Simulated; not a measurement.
# BePt: one candidate structure, part 2 of 3

Where does BePt go from the start given, zinc blende type (F-43m, No. 216)?

DFT PBE, scalar-relativistic, plane waves, PAW. Earlier steps stand in the parts before.

**4. Full relaxation**

input.yaml reads:

```yaml
crystal:
  lattice:
    - [0.0, 2.5178358986, 2.5178358986]
    - [2.5178358986, 0.0, 2.5178358986]
    - [2.5178358986, 2.5178358986, 0.0]
  atoms:
    - { symbol: Be, position: [0.0, 0.0, 0.0] }
    - { symbol: Pt, position: [0.25, 0.25, 0.25] }
basis:
  ecutwfc: 420
kpoints:
  mp_grid: { grid: [20, 20, 20] }
hamiltonian:
  xc: pbe
scf:
  occupations: { method: gaussian, width: 0.1 }
output:
  forces: true
  stress: true
  eigenvalues: true
relax:
  adjacent_minimum: "off"
  f_tol: 0.01
  max_steps: 80
  cell: { stress_tol: 0.05 }
```

Started as:

```
$ dft run input.yaml --threads 1 --pin off --max-ram 2560MiB --backend cpu --events-out ev --progress --plain --runs-dir out
```

The program printed, shortened:

```text
Warning: RAYON_NUM_THREADS=1 ignored (pool sized by the plan → 1); use --threads N
[...]
Pseudopotentials: kind: paw
Pseudopotential: Be, paw, valence charge 2, recommended cutoff 420 eV (normal), Be.paw
Pseudopotential: Pt, paw, valence charge 18, recommended cutoff 420 eV (normal), Pt.paw
Functional definition: PBE
[...]
Crystal: 2 atoms, lattice volume = 31.924 Å³
[...]
  F+E_penalty+E_count = -12615.67141779 eV   max|allowed force component| = 1.379e-16 eV/Å   (the final SCF, on the basis selected at the relaxed cell)
  cell:  # Å, volume = 31.8853 Å³
    - [-1.019074406579118e-33, 2.5168265735630713, 2.5168265735630713]
    - [2.5168265735630713, -5.09537203289559e-34, 2.5168265735630713]
    - [2.5168265735630713, 2.5168265735630713, 5.09537203289559e-34]
  atoms:
    - { symbol: Be, position: [-5.418146504435942e-34, 4.398260103600941e-34, 5.800603904749067e-34] }
    - { symbol: Pt, position: [0.25, 0.25, 0.25] }
```

Run time: 23 s. Hardware: 1 thread of Arm Neoverse V2, shared host; peak memory 0.42 GiB.

Step by step:

```csv
step,energy from step 1 (eV/cell),largest force component (eV/Å),pressure (GPa),volume (Å³)
1,0.0000,0.0000,-0.14,31.92
2,0.0000,0.0000,-0.03,31.89
3,0.0000,0.0000,-0.03,31.89
```

Step 1 is the start. Step 3 repeats the geometry before it on a plane-wave basis chosen anew for that cell, so its energy need not be comparable with the rows above.

Lengths and angles in the start's conventional setting:

|  | before | after | change |
| --- | --- | --- | --- |
| a (Å) | 5.036 | 5.034 | 0.0 % |
| b (Å) | 5.036 | 5.034 | 0.0 % |
| c (Å) | 5.036 | 5.034 | 0.0 % |
| volume (Å³/atom) | 15.96 | 15.94 | -0.1 % |
| shortest distance (Å) | 2.181 | 2.180 | 0.0 % |
| space group (0.01 Å) | F-43m | F-43m | same |

Forces and stress were held to the start's 24 operations: a distortion of lower symmetry was not tested.

**5. Stability test: the unmoved cell on a coarse mesh**

input.yaml reads:

```yaml
crystal:
  lattice:
    - [0.0, 2.5168265736, 2.5168265736]
    - [5.0336531471, 2.5168265736, -2.5168265736]
    - [-5.0336531471, 2.5168265736, -2.5168265736]
  atoms:
    - { symbol: Be, position: [0.0, 0.0, 1.0] }
    - { symbol: Be, position: [0.5, 0.5, 1.0] }
    - { symbol: Be, position: [0.5, 0.0, 0.5] }
    - { symbol: Be, position: [0.0, 0.5, 0.5] }
    - { symbol: Pt, position: [0.5, 0.125, 0.875] }
    - { symbol: Pt, position: [0.0, 0.625, 0.875] }
    - { symbol: Pt, position: [0.0, 0.125, 0.375] }
    - { symbol: Pt, position: [0.5, 0.625, 0.375] }
basis:
  ecutwfc: 420
kpoints:
  mp_grid: { grid: [6, 4, 4] }
hamiltonian:
  xc: pbe
scf:
  occupations: { method: gaussian, width: 0.1 }
output:
  forces: true
  stress: true
  eigenvalues: true
```

Started as:

```
$ dft run input.yaml --threads 1 --pin off --max-ram 2560MiB --backend cpu --events-out ev --progress --plain --runs-dir out
```

The program printed, shortened:

```text
[...]
SCF converged after 6 iterations
Free energy (F): -50462.683431 eV
[...]
E sigma→0 (E₀):  -50462.681234 eV
Entropy (-TS):   -0.004394 eV (-0.549 meV/atom)
Fermi energy:    10.948403 eV
[...]
--- Forces (eV/Å), atoms counted from 1 ---
  atom   1  Be    -0.00241765     0.00000000     0.00000000
  atom   2  Be    -0.00241765     0.00000000     0.00000000
  atom   3  Be    -0.00241765     0.00000000     0.00000000
[...]
  atom   5  Pt     0.00241584     0.00000000    -0.00000000
  atom   6  Pt     0.00241584     0.00000000    -0.00000000
  atom   7  Pt     0.00241584     0.00000000    -0.00000000
  atom   8  Pt     0.00241584     0.00000000    -0.00000000
[...]
--- Stress (GPa, compression-positive) ---
        0.162959       0.000000       0.000000
        0.000000      -0.170257       0.136911
        0.000000       0.136911      -0.170257
  P = ⅓ Tr σ = -0.0592 GPa (-0.592 kbar)
--- Band table (eV; the first three rows and the last of 28) ---
[...]
```

Run time: 8.5 s. Hardware: 1 thread of Arm Neoverse V2, shared host; peak memory 0.38 GiB.

The cell is 4 times the relaxed one, so that distortions of longer period can show.

(Part 2 of 3 ends here.)
